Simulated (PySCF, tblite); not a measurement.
# C₇H₇N: Lewis adducts, NMR shifts, part 3 of 3

tblite 0.8.0 and PySCF 2.14.0. Atoms count from 0.

### Step 20. NMR shifts: GIAO PBE0/pcSseg-1

Job settings and geometry (Å):

```
{"job": {"kind": "nmr", "xc": "PBE0", "basis": "pcSseg-1", "pop": false}, "charge": 0, "multiplicity": 1}
C     -2.820205    -0.130956     0.123666
N     -1.933258     0.655509    -0.321655
C     -0.575257     0.340563    -0.184398
C     -0.069829    -0.943621    -0.438031
C      1.293854    -1.198313    -0.306280
C      2.166423    -0.182968     0.083755
C      1.668309     1.099593     0.323509
C      0.311223     1.366431     0.172751
H     -3.879511     0.113000    -0.031942
H     -2.586961    -1.059562     0.679125
H     -0.747213    -1.733942    -0.770339
H      1.678430    -2.199218    -0.517783
H      3.234810    -0.386098     0.186457
H      2.347412     1.903503     0.617933
H     -0.089144     2.368764     0.337865
```

With the program's defaults for keys left out, this is: GIAO PBE0/pcSseg-1 NMR shielding, non-relativistic, gas phase.

What it wrote:

```text
coarse grid: 13008 points
cycle   1  E = -325.1670883595  dE =  1.281e+00  |g| = 3.663e-01  |ddm| = 3.766e+00
cycle   2  E = -325.1488612341  dE =  1.823e-02  |g| = 4.737e-01  |ddm| = 9.520e-01
cycle   3  E = -325.2035375512  dE = -5.468e-02  |g| = 9.856e-02  |ddm| = 4.760e-01
cycle   4  E = -325.2053562536  dE = -1.819e-03  |g| = 4.039e-02  |ddm| = 8.471e-02
cycle   5  E = -325.2056703616  dE = -3.141e-04  |g| = 1.430e-02  |ddm| = 4.650e-02
cycle   6  E = -325.2057262982  dE = -5.594e-05  |g| = 3.550e-03  |ddm| = 1.864e-02
cycle   7  E = -325.2057292423  dE = -2.944e-06  |g| = 1.328e-03  |ddm| = 4.568e-03
final grid: 127056 points
cycle   8  E = -325.2524243024  dE = -3.254e-05  |g| = 7.379e-03  |ddm| = 4.154e-02
cycle   9  E = -325.2524178110  dE =  6.491e-06  |g| = 9.009e-03  |ddm| = 1.835e-02
cycle  10  E = -325.2524380727  dE = -2.026e-05  |g| = 2.344e-03  |ddm| = 1.035e-02
cycle  11  E = -325.2524393937  dE = -1.321e-06  |g| = 3.265e-04  |ddm| = 1.963e-03
cycle  12  E = -325.2524394149  dE = -2.119e-08  |g| = 1.142e-04  |ddm| = 3.892e-04
cycle  13  E = -325.2524394181  dE = -3.200e-09  |g| = 2.997e-05  |ddm| = 1.460e-04
cycle  14  E = -325.2524394182  dE = -1.656e-10  |g| = 1.524e-05  |ddm| = 3.932e-05
converged SCF energy = -325.2524394182

GIAO shielding tensors (ppm)
atom      isotropic    diamagn.    paramagn.     s11        s22        s33       span
  0 C       27.321     256.286    -228.966    -59.340     16.708    124.593    183.933
  1 N     -148.836     328.882    -477.718   -489.445   -177.727    220.663    710.107
  2 C       26.103     256.270    -230.167    -60.496     -1.050    139.855    200.351
  3 C       63.657     254.078    -190.421    -29.483     53.278    167.175    196.658
  4 C       49.337     254.078    -204.741    -61.522     36.191    173.342    234.865
  5 C       52.513     254.111    -201.597    -59.491     40.885    176.145    235.636
  6 C       49.963     254.032    -204.069    -60.483     35.836    174.536    235.019
  7 C       53.692     250.353    -196.661    -43.168     38.264    165.981    209.149
  8 H       23.908      27.709      -3.802     22.208     24.308     25.206      2.998
  9 H       23.777      31.619      -7.842     20.611     23.452     27.268      6.657
 10 H       24.474      32.553      -8.079     20.802     24.999     27.621      6.819
 11 H       23.813      30.182      -6.368     20.543     24.158     26.739      6.196
 12 H       23.923      29.612      -5.689     20.847     24.354     26.568      5.721
 13 H       23.755      29.584      -5.829     20.554     24.242     26.468      5.914
 14 H       23.841      30.761      -6.920     20.459     23.875     27.188      6.728
```

Wall time 16 s (1 thread of Arm Neoverse V1, shared host); peak memory 1 GiB.

No reference compound was run at this level, so shieldings alone are listed. Atoms listed in one row are averaged.

| atoms | environment | σ (ppm) |
| --- | --- | --- |
| C2 | aromatic carbon bearing nitrogen | 26.1 |
| C0 | C=N carbon | 27.3 |
| C4, C6 | aromatic CH | 49.6 |
| C5 | aromatic CH | 52.5 |
| C3, C7 | aromatic CH | 58.7 |
| H9 | hydrogen on a C=N carbon | 23.78 |
| H11, H13 | hydrogen on an aromatic CH | 23.78 |
| H8 | hydrogen on a C=N carbon | 23.91 |
| H12 | hydrogen on an aromatic CH | 23.92 |
| H10, H14 | hydrogen on an aromatic CH | 24.16 |
| N1 | imine nitrogen | -148.8 |

Ring of atoms C2, C3, C4, C5, C6, C7: NICS(0) -8.8, NICS(1) -11.0, NICS(1)zz -28.0 ppm (means of both faces).

### Step 21. NMR shifts (C7H8N−): GIAO PBE0/pcSseg-1

Job settings and geometry (Å):

```
{"job": {"kind": "nmr", "xc": "PBE0", "basis": "pcSseg-1", "pop": false}, "charge": -1, "multiplicity": 1}
C     -2.851882    -0.152545     0.242956
N     -1.861009     0.852212     0.411360
C     -0.603062     0.481568     0.212006
C     -0.146361    -0.838699    -0.158399
C      1.203374    -1.126986    -0.345773
C      2.201039    -0.159610    -0.187862
C      1.787521     1.139778     0.174454
C      0.455725     1.450886     0.365948
H     -2.888992    -0.596592    -0.785435
H     -2.740258    -1.030916     0.930055
H     -0.877060    -1.639064    -0.297281
H      1.486882    -2.149580    -0.626858
H      3.257212    -0.399570    -0.338164
H      2.540028     1.926873     0.308752
H      0.152934     2.464488     0.646957
H     -3.857859     0.265160     0.435861
```

Level: GIAO PBE0/pcSseg-1 NMR shielding, non-relativistic, gas phase.

What it wrote:

```text
coarse grid: 13624 points
cycle   1  E = -325.7224602045  dE =  1.154e+00  |g| = 6.024e-01  |ddm| = 3.870e+00
cycle   2  E = -325.6209445268  dE =  1.015e-01  |g| = 8.945e-01  |ddm| = 3.075e+00
cycle   3  E = -325.8207376516  dE = -1.998e-01  |g| = 2.153e-01  |ddm| = 2.177e+00
cycle   4  E = -325.8321998479  dE = -1.146e-02  |g| = 4.713e-02  |ddm| = 3.026e-01
cycle   5  E = -325.8327413917  dE = -5.415e-04  |g| = 1.330e-02  |ddm| = 7.588e-02
cycle   6  E = -325.8327770745  dE = -3.568e-05  |g| = 6.551e-03  |ddm| = 1.885e-02
cycle   7  E = -325.8327880866  dE = -1.101e-05  |g| = 1.073e-03  |ddm| = 7.308e-03
cycle   8  E = -325.8327883533  dE = -2.667e-07  |g| = 3.270e-04  |ddm| = 1.275e-03
final grid: 132424 points
cycle   9  E = -325.8797615551  dE = -3.968e-05  |g| = 7.831e-03  |ddm| = 5.119e-02
cycle  10  E = -325.8797581832  dE =  3.372e-06  |g| = 8.739e-03  |ddm| = 2.273e-02
cycle  11  E = -325.8797782142  dE = -2.003e-05  |g| = 8.923e-04  |ddm| = 1.195e-02
cycle  12  E = -325.8797783614  dE = -1.472e-07  |g| = 4.619e-04  |ddm| = 1.775e-03
cycle  13  E = -325.8797784115  dE = -5.007e-08  |g| = 5.679e-05  |ddm| = 6.166e-04
cycle  14  E = -325.8797784117  dE = -2.067e-10  |g| = 4.543e-05  |ddm| = 9.969e-05
cycle  15  E = -325.8797784122  dE = -5.762e-10  |g| = 5.770e-06  |ddm| = 5.171e-05
converged SCF energy = -325.8797784122

GIAO shielding tensors (ppm)
atom      isotropic    diamagn.    paramagn.     s11        s22        s33       span
  0 C      143.286     245.491    -102.205    123.820    129.039    176.999     53.178
  1 N       85.290     328.546    -243.255    -92.995    103.033    245.833    338.828
  2 C       19.145     248.973    -229.828    -67.798    -11.889    137.121    204.919
  3 C       78.747     255.243    -176.496    -12.141     73.645    174.738    186.880
  4 C       51.561     252.382    -200.821    -63.575     57.789    160.469    224.045
  5 C       85.926     253.286    -167.360     -5.276     99.144    163.912    169.188
  6 C       54.594     252.620    -198.026    -58.548     61.583    160.746    219.294
  7 C       59.986     249.690    -189.703    -26.578     67.615    138.922    165.500
  8 H       28.898      30.053      -1.155     25.668     26.565     34.460      8.792
  9 H       28.899      29.983      -1.084     25.685     26.566     34.446      8.761
 10 H       26.097      33.660      -7.563     22.814     24.861     30.616      7.801
 11 H       24.984      31.219      -6.235     22.517     24.900     27.535      5.018
 12 H       26.355      31.312      -4.957     23.949     27.487     27.628      3.679
 13 H       25.109      30.421      -5.312     22.561     25.397     27.369      4.808
 14 H       25.342      31.674      -6.332     22.773     24.509     28.745      5.973
 15 H       28.070      28.794      -0.725     23.800     27.518     32.892      9.092
```

Wall time 18 s (1 thread of Arm Neoverse V1, shared host); peak memory 1.1 GiB.

No reference compound was run at this level, so shieldings alone are listed. Atoms listed in one row are averaged.

| atoms | environment | σ (ppm) |
| --- | --- | --- |
| C2 | carbon bonded to 2 C, N | 19.1 |
| C4, C6 | carbon bonded to 2 C, H | 53.1 |
| C3, C7 | carbon bonded to 2 C, H | 69.4 |
| C5 | carbon bonded to 2 C, H | 85.9 |
| C0 | carbon bonded to N, 3 H | 143.3 |
| H11, H13 | hydrogen on a carbon bonded to 2 C | 25.05 |
| H10, H14 | hydrogen on a carbon bonded to 2 C | 25.72 |
| H12 | hydrogen on a carbon bonded to 2 C | 26.35 |
| H8, H9, H15 | hydrogen on a carbon bonded to N | 28.62 |
| N1 | nitrogen bonded to 2 C | 85.3 |

Ring of atoms C2, C3, C4, C5, C6, C7: NICS(0) -4.1, NICS(1) -6.7, NICS(1)zz -14.7 ppm (means of both faces).

### Step 22. NMR shifts (C₈H₁₀N−): GIAO PBE0/pcSseg-1

Job settings and geometry (Å):

```
{"job": {"kind": "nmr", "xc": "PBE0", "basis": "pcSseg-1", "pop": false}, "charge": -1, "multiplicity": 1}
C     -2.817756    -0.364601    -0.113188
N     -1.868425     0.686812     0.042787
C     -0.578725     0.368361     0.031893
C     -0.005752    -0.951598    -0.107289
C      1.368848    -1.168534    -0.084049
C      2.287489    -0.123525     0.067206
C      1.762126     1.178059     0.199714
C      0.401381     1.417526     0.185002
H     -3.793659    -0.026384     0.292094
H     -2.565436    -1.282714     0.475346
H     -0.665050    -1.812670    -0.242382
H      1.738270    -2.196047    -0.196140
H      3.365235    -0.307570     0.075454
H      2.447200     2.026453     0.320573
H      0.011845     2.434328     0.294580
C     -3.053303    -0.788671    -1.568801
H     -2.125900    -1.171603    -2.023617
H     -3.828701    -1.573484    -1.650200
H     -3.374919     0.082146    -2.163003
```

Level: GIAO PBE0/pcSseg-1 NMR shielding, non-relativistic, gas phase.

What it wrote:

```text
coarse grid: 15952 points
cycle   1  E = -364.9669937669  dE =  1.230e+00  |g| = 6.340e-01  |ddm| = 4.139e+00
cycle   2  E = -364.8532179611  dE =  1.138e-01  |g| = 9.397e-01  |ddm| = 3.192e+00
cycle   3  E = -365.0740470094  dE = -2.208e-01  |g| = 2.362e-01  |ddm| = 2.298e+00
cycle   4  E = -365.0878806495  dE = -1.383e-02  |g| = 4.713e-02  |ddm| = 3.264e-01
cycle   5  E = -365.0884108044  dE = -5.302e-04  |g| = 1.448e-02  |ddm| = 7.682e-02
cycle   6  E = -365.0884527609  dE = -4.196e-05  |g| = 7.275e-03  |ddm| = 2.089e-02
cycle   7  E = -365.0884664397  dE = -1.368e-05  |g| = 8.864e-04  |ddm| = 8.230e-03
cycle   8  E = -365.0884666084  dE = -1.687e-07  |g| = 3.760e-04  |ddm| = 1.271e-03
final grid: 154376 points
cycle   9  E = -365.1417176142  dE = -4.697e-05  |g| = 8.605e-03  |ddm| = 5.156e-02
cycle  10  E = -365.1417133739  dE =  4.240e-06  |g| = 9.614e-03  |ddm| = 2.384e-02
cycle  11  E = -365.1417377410  dE = -2.437e-05  |g| = 7.649e-04  |ddm| = 1.244e-02
cycle  12  E = -365.1417378240  dE = -8.304e-08  |g| = 5.350e-04  |ddm| = 1.669e-03
cycle  13  E = -365.1417378919  dE = -6.791e-08  |g| = 6.790e-05  |ddm| = 7.401e-04
cycle  14  E = -365.1417378925  dE = -5.612e-10  |g| = 4.745e-05  |ddm| = 1.399e-04
cycle  15  E = -365.1417378931  dE = -5.915e-10  |g| = 8.911e-06  |ddm| = 5.721e-05
converged SCF energy = -365.1417378931

GIAO shielding tensors (ppm)
atom      isotropic    diamagn.    paramagn.     s11        s22        s33       span
  0 C      136.071     244.582    -108.511    114.614    128.625    164.973     50.360
  1 N       66.221     329.504    -263.284    -96.655     63.672    231.644    328.299
  2 C       19.448     249.645    -230.197    -62.030    -16.625    137.000    199.030
  3 C       78.519     256.184    -177.665     -7.883     65.180    178.260    186.143
  4 C       51.713     252.430    -200.717    -63.112     57.765    160.487    223.599
  5 C       86.097     253.638    -167.540     -3.353     97.856    163.789    167.143
  6 C       53.535     252.858    -199.323    -60.089     60.273    160.421    220.510
  7 C       59.859     250.182    -190.323    -25.655     67.046    138.186    163.841
  8 H       27.919      29.558      -1.639     22.481     27.688     33.589     11.107
  9 H       28.144      31.475      -3.331     25.762     27.414     31.256      5.493
 10 H       25.790      34.148      -8.358     21.458     24.227     31.685     10.227
 11 H       25.070      31.219      -6.149     22.508     25.007     27.695      5.187
 12 H       26.407      31.396      -4.989     24.046     27.375     27.801      3.755
 13 H       25.096      30.680      -5.584     22.675     25.333     27.280      4.605
 14 H       25.395      32.288      -6.894     22.893     24.468     28.823      5.930
 15 C      169.723     247.117     -77.394    148.513    174.714    185.942     37.430
 16 H       29.861      31.123      -1.262     24.117     31.588     33.878      9.761
 17 H       31.198      28.017       3.182     27.220     29.027     37.348     10.127
 18 H       30.818      29.114       1.704     27.294     28.830     36.331      9.037
```

Wall time 29 s (1 thread of Arm Neoverse V1, shared host); peak memory 1.2 GiB.

No reference compound was run at this level, so shieldings alone are listed. Atoms listed in one row are averaged.

| atoms | environment | σ (ppm) |
| --- | --- | --- |
| C2 | carbon bonded to 2 C, N | 19.4 |
| C4, C6 | carbon bonded to 2 C, H | 52.6 |
| C3, C7 | carbon bonded to 2 C, H | 69.2 |
| C5 | carbon bonded to 2 C, H | 86.1 |
| C0 | carbon bonded to C, N, 2 H | 136.1 |
| C15 | carbon bonded to C, 3 H | 169.7 |
| H11, H13 | hydrogen on a carbon bonded to 2 C | 25.08 |
| H10, H14 | hydrogen on a carbon bonded to 2 C | 25.59 |
| H12 | hydrogen on a carbon bonded to 2 C | 26.41 |
| H8, H9 | hydrogen on a carbon bonded to C, N | 28.03 |
| H16, H17, H18 | hydrogen on a carbon bonded to C | 30.63 |
| N1 | nitrogen bonded to 2 C | 66.2 |

Ring of atoms C2, C3, C4, C5, C6, C7: NICS(0) -3.7, NICS(1) -6.3, NICS(1)zz -13.5 ppm (means of both faces).

### Step 23. Spectra of the species

Job settings and geometry (Å):

```
{"job": {"kind": "la", "atoms": [0], "partners": ["H-", "CH3-"], "geom": {"xc": "PBE0", "basis": "ma-def2-SVP", "d3": "d3bj", "grid": 1}, "level": {"xc": "wB97X", "basis": "ma-def2-SVP", "d3": "d3bj", "solvents": ["dichloromethane"]}, "spectra": true}, "charge": 0, "multiplicity": 1}
C     -2.820205    -0.130956     0.123666
N     -1.933258     0.655509    -0.321655
C     -0.575257     0.340563    -0.184398
C     -0.069829    -0.943621    -0.438031
C      1.293854    -1.198313    -0.306280
C      2.166423    -0.182968     0.083755
C      1.668309     1.099593     0.323509
C      0.311223     1.366431     0.172751
H     -3.879511     0.113000    -0.031942
H     -2.586961    -1.059562     0.679125
H     -0.747213    -1.733942    -0.770339
H      1.678430    -2.199218    -0.517783
H      3.234810    -0.386098     0.186457
H      2.347412     1.903503     0.617933
H     -0.089144     2.368764     0.337865
```

What it wrote:

```text
nmr C=Nc1ccccc1 +0: GIAO PBE0/pcSseg-1 NMR shielding, non-relativistic, gas phase
nmr C[N-]c1ccccc1 -1: GIAO PBE0/pcSseg-1 NMR shielding, non-relativistic, gas phase
nmr CC[N-]c1ccccc1 -1: GIAO PBE0/pcSseg-1 NMR shielding, non-relativistic, gas phase
```

Wall time 64 s (1 thread of Arm Neoverse V1, shared host); peak memory 1.2 GiB.

This step only lists the spectra that were run on the species above.

### Step 24. Summary of results

What follows sums up all 3 parts.

| quantity | value |
| --- | --- |
| strongest single infrared mode (GFN2-xTB) | 2885 cm⁻¹, 91 km/mol |
| zero-point energy (GFN2-xTB) | 73.6 kcal/mol |
| point group | C1 |
| rotational constants (main isotopes) | 5.16, 1.63, 1.27 GHz |
| binding enthalpy (−ΔH), H- (wB97X-D3(BJ)/ma-def2-SVP) | 240.7 kJ/mol |
| binding enthalpy (−ΔH), CH3- (wB97X-D3(BJ)/ma-def2-SVP) | 295.6 kJ/mol |
| shieldings of C, H (PBE0/pcSseg-1, a mean where the table joins atoms) | C2 26.1, C0 27.3, C4 49.6, C5 52.5, C3 58.7, H9 23.8, H11 23.8, H8 23.9 ppm and more |

**Reading.** No mode is imaginary among the 39: a minimum at this level. The strongest single mode, at 2885 cm⁻¹, moves mainly H9. GFN2-xTB is a fitted tight-binding method: band positions and strengths are rough. Its intensities can rank the bands wrongly. Relaxing lowered the energy by 0.061 eV in 3 steps; the close pair that moved most is C0–H8, from 1.081 to 1.098 Å (PBE0/ma-def2-SVP). At wB97X-D3(BJ)/ma-def2-SVP the binding enthalpy (−ΔH) runs from 240.7 kJ/mol (H-) to 295.6 kJ/mol (CH3-). At PBE0/pcSseg-1: The widest tensor belongs to N1: span 710 ppm, with a paramagnetic part of -478 ppm. NICS(1)zz of -28 ppm above the planar ring from C2 marks a diatropic (aromatic) ring current.
